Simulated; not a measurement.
# KC72: the cost of one run

Method: DFT PBE, scalar-relativistic, plane waves, PAW.

## Step 1: The structure to begin with

Symmetry: P6mm, No. 183, hexagonal system. The conventional cell has a = 14.760 Å, b = 14.760 Å, c = 20.000 Å, α = 90.00°, β = 90.00°, γ = 120.00°. C (site symmetry 1) has 3 C at 1.42 Å as nearest neighbours. C (site symmetry m) is surrounded by 3 C at 1.42 Å. Only part of the 10 independent sites is listed.

Coordinates:

```cif
data_structure
_symmetry_space_group_name_H-M 'P6mm'
_symmetry_Int_Tables_number 183
_cell_length_a 14.7600
_cell_length_b 14.7600
_cell_length_c 20.0000
_cell_angle_alpha 90.000
_cell_angle_beta 90.000
_cell_angle_gamma 120.000
_cell_volume 3773.40
loop_
_atom_site_label
_atom_site_type_symbol
_atom_site_symmetry_multiplicity
_atom_site_Wyckoff_symbol
_atom_site_fract_x
_atom_site_fract_y
_atom_site_fract_z
_atom_site_occupancy
C1 C 12 f 0.72222 0.77778 0.50000 1
C2 C 6 e 0.77778 0.88889 0.50000 1
C3 C 12 f 0.72222 0.11111 0.50000 1
C4 C 6 e 0.77778 0.22222 0.50000 1
C5 C 6 e 0.72222 0.27778 0.50000 1
C6 C 6 e 0.77778 0.38889 0.50000 1
C7 C 6 e 0.94444 0.88889 0.50000 1
C8 C 12 f 0.94444 0.38889 0.50000 1
C9 C 6 e 0.88889 0.44444 0.50000 1
K1 K 1 a 0.00000 0.00000 0.63250 1
```

## Step 2: Relaxing the atoms: KC72 slab, no spin

Input file input.yaml:

```yaml
crystal:
  lattice:
    - [14.76, 0.0, 0.0]
    - [-7.38, 12.7825349599, 0.0]
    - [0.0, 0.0, 20.0]
  atoms:
    - { symbol: C, position: [0.0, 0.0, 0.5] }
    - { symbol: C, position: [0.0555555556, 0.1111111111, 0.5] }
    - { symbol: C, position: [0.0, 0.1666666667, 0.5] }
    - { symbol: C, position: [0.0555555556, 0.2777777778, 0.5] }
    - { symbol: C, position: [0.0, 0.3333333333, 0.5] }
    - { symbol: C, position: [0.0555555556, 0.4444444444, 0.5] }
    - { symbol: C, position: [0.0, 0.5, 0.5] }
    - { symbol: C, position: [0.0555555556, 0.6111111111, 0.5] }
    - { symbol: C, position: [0.0, 0.6666666667, 0.5] }
    - { symbol: C, position: [0.0555555556, 0.7777777778, 0.5] }
    - { symbol: C, position: [0.0, 0.8333333333, 0.5] }
    - { symbol: C, position: [0.0555555556, 0.9444444444, 0.5] }
    - { symbol: C, position: [0.1666666667, 0.0, 0.5] }
    - { symbol: C, position: [0.2222222222, 0.1111111111, 0.5] }
    - { symbol: C, position: [0.1666666667, 0.1666666667, 0.5] }
    - { symbol: C, position: [0.2222222222, 0.2777777778, 0.5] }
    - { symbol: C, position: [0.1666666667, 0.3333333333, 0.5] }
    - { symbol: C, position: [0.2222222222, 0.4444444444, 0.5] }
    - { symbol: C, position: [0.1666666667, 0.5, 0.5] }
    - { symbol: C, position: [0.2222222222, 0.6111111111, 0.5] }
    - { symbol: C, position: [0.1666666667, 0.6666666667, 0.5] }
    - { symbol: C, position: [0.2222222222, 0.7777777778, 0.5] }
    - { symbol: C, position: [0.1666666667, 0.8333333333, 0.5] }
    - { symbol: C, position: [0.2222222222, 0.9444444444, 0.5] }
    - { symbol: C, position: [0.3333333333, 0.0, 0.5] }
    - { symbol: C, position: [0.3888888889, 0.1111111111, 0.5] }
    - { symbol: C, position: [0.3333333333, 0.1666666667, 0.5] }
    - { symbol: C, position: [0.3888888889, 0.2777777778, 0.5] }
    - { symbol: C, position: [0.3333333333, 0.3333333333, 0.5] }
    - { symbol: C, position: [0.3888888889, 0.4444444444, 0.5] }
    - { symbol: C, position: [0.3333333333, 0.5, 0.5] }
    - { symbol: C, position: [0.3888888889, 0.6111111111, 0.5] }
    - { symbol: C, position: [0.3333333333, 0.6666666667, 0.5] }
    - { symbol: C, position: [0.3888888889, 0.7777777778, 0.5] }
    - { symbol: C, position: [0.3333333333, 0.8333333333, 0.5] }
    - { symbol: C, position: [0.3888888889, 0.9444444444, 0.5] }
    - { symbol: C, position: [0.5, 0.0, 0.5] }
    - { symbol: C, position: [0.5555555556, 0.1111111111, 0.5] }
    - { symbol: C, position: [0.5, 0.1666666667, 0.5] }
    - { symbol: C, position: [0.5555555556, 0.2777777778, 0.5] }
    - { symbol: C, position: [0.5, 0.3333333333, 0.5] }
    - { symbol: C, position: [0.5555555556, 0.4444444444, 0.5] }
    - { symbol: C, position: [0.5, 0.5, 0.5] }
    - { symbol: C, position: [0.5555555556, 0.6111111111, 0.5] }
    - { symbol: C, position: [0.5, 0.6666666667, 0.5] }
    - { symbol: C, position: [0.5555555556, 0.7777777778, 0.5] }
    - { symbol: C, position: [0.5, 0.8333333333, 0.5] }
    - { symbol: C, position: [0.5555555556, 0.9444444444, 0.5] }
    - { symbol: C, position: [0.6666666667, 0.0, 0.5] }
    - { symbol: C, position: [0.7222222222, 0.1111111111, 0.5] }
    - { symbol: C, position: [0.6666666667, 0.1666666667, 0.5] }
    - { symbol: C, position: [0.7222222222, 0.2777777778, 0.5] }
    - { symbol: C, position: [0.6666666667, 0.3333333333, 0.5] }
    - { symbol: C, position: [0.7222222222, 0.4444444444, 0.5] }
    - { symbol: C, position: [0.6666666667, 0.5, 0.5] }
    - { symbol: C, position: [0.7222222222, 0.6111111111, 0.5] }
    - { symbol: C, position: [0.6666666667, 0.6666666667, 0.5] }
    - { symbol: C, position: [0.7222222222, 0.7777777778, 0.5] }
    - { symbol: C, position: [0.6666666667, 0.8333333333, 0.5] }
    - { symbol: C, position: [0.7222222222, 0.9444444444, 0.5] }
    - { symbol: C, position: [0.8333333333, 0.0, 0.5] }
    - { symbol: C, position: [0.8888888889, 0.1111111111, 0.5] }
    - { symbol: C, position: [0.8333333333, 0.1666666667, 0.5] }
    - { symbol: C, position: [0.8888888889, 0.2777777778, 0.5] }
    - { symbol: C, position: [0.8333333333, 0.3333333333, 0.5] }
    - { symbol: C, position: [0.8888888889, 0.4444444444, 0.5] }
    - { symbol: C, position: [0.8333333333, 0.5, 0.5] }
    - { symbol: C, position: [0.8888888889, 0.6111111111, 0.5] }
    - { symbol: C, position: [0.8333333333, 0.6666666667, 0.5] }
    - { symbol: C, position: [0.8888888889, 0.7777777778, 0.5] }
    - { symbol: C, position: [0.8333333333, 0.8333333333, 0.5] }
    - { symbol: C, position: [0.8888888889, 0.9444444444, 0.5] }
    - { symbol: K, position: [0.2777777778, 0.2222222222, 0.6325] }
scf:
  occupations: { method: gaussian, width: 0.05 }
output:
  forces: true
  write_density: true
  write_potential: true
  elf: true
  volumetric_format: npy
hamiltonian:
  xc: pbe
kpoints:
  mp_grid: { grid: [2, 2, 1] }
efield:
  axis: 3
  dipole_correction: true
relax:
  f_tol: 0.006
  max_steps: 40
  constraints: [{ sites: [0] }, { site: 72, fix: xy }]
  escape_saddle: false
```

Launch:

```
dft run input.yaml --threads 8 --pin off --max-ram 15360MiB --backend cpu --events-out ev --progress --plain --runs-dir out
```

What time and memory should one allow on 8 threads of Intel Xeon 6975P-C (Granite Rapids), shared host?

About 2.5 min, with a peak of 14 GiB.
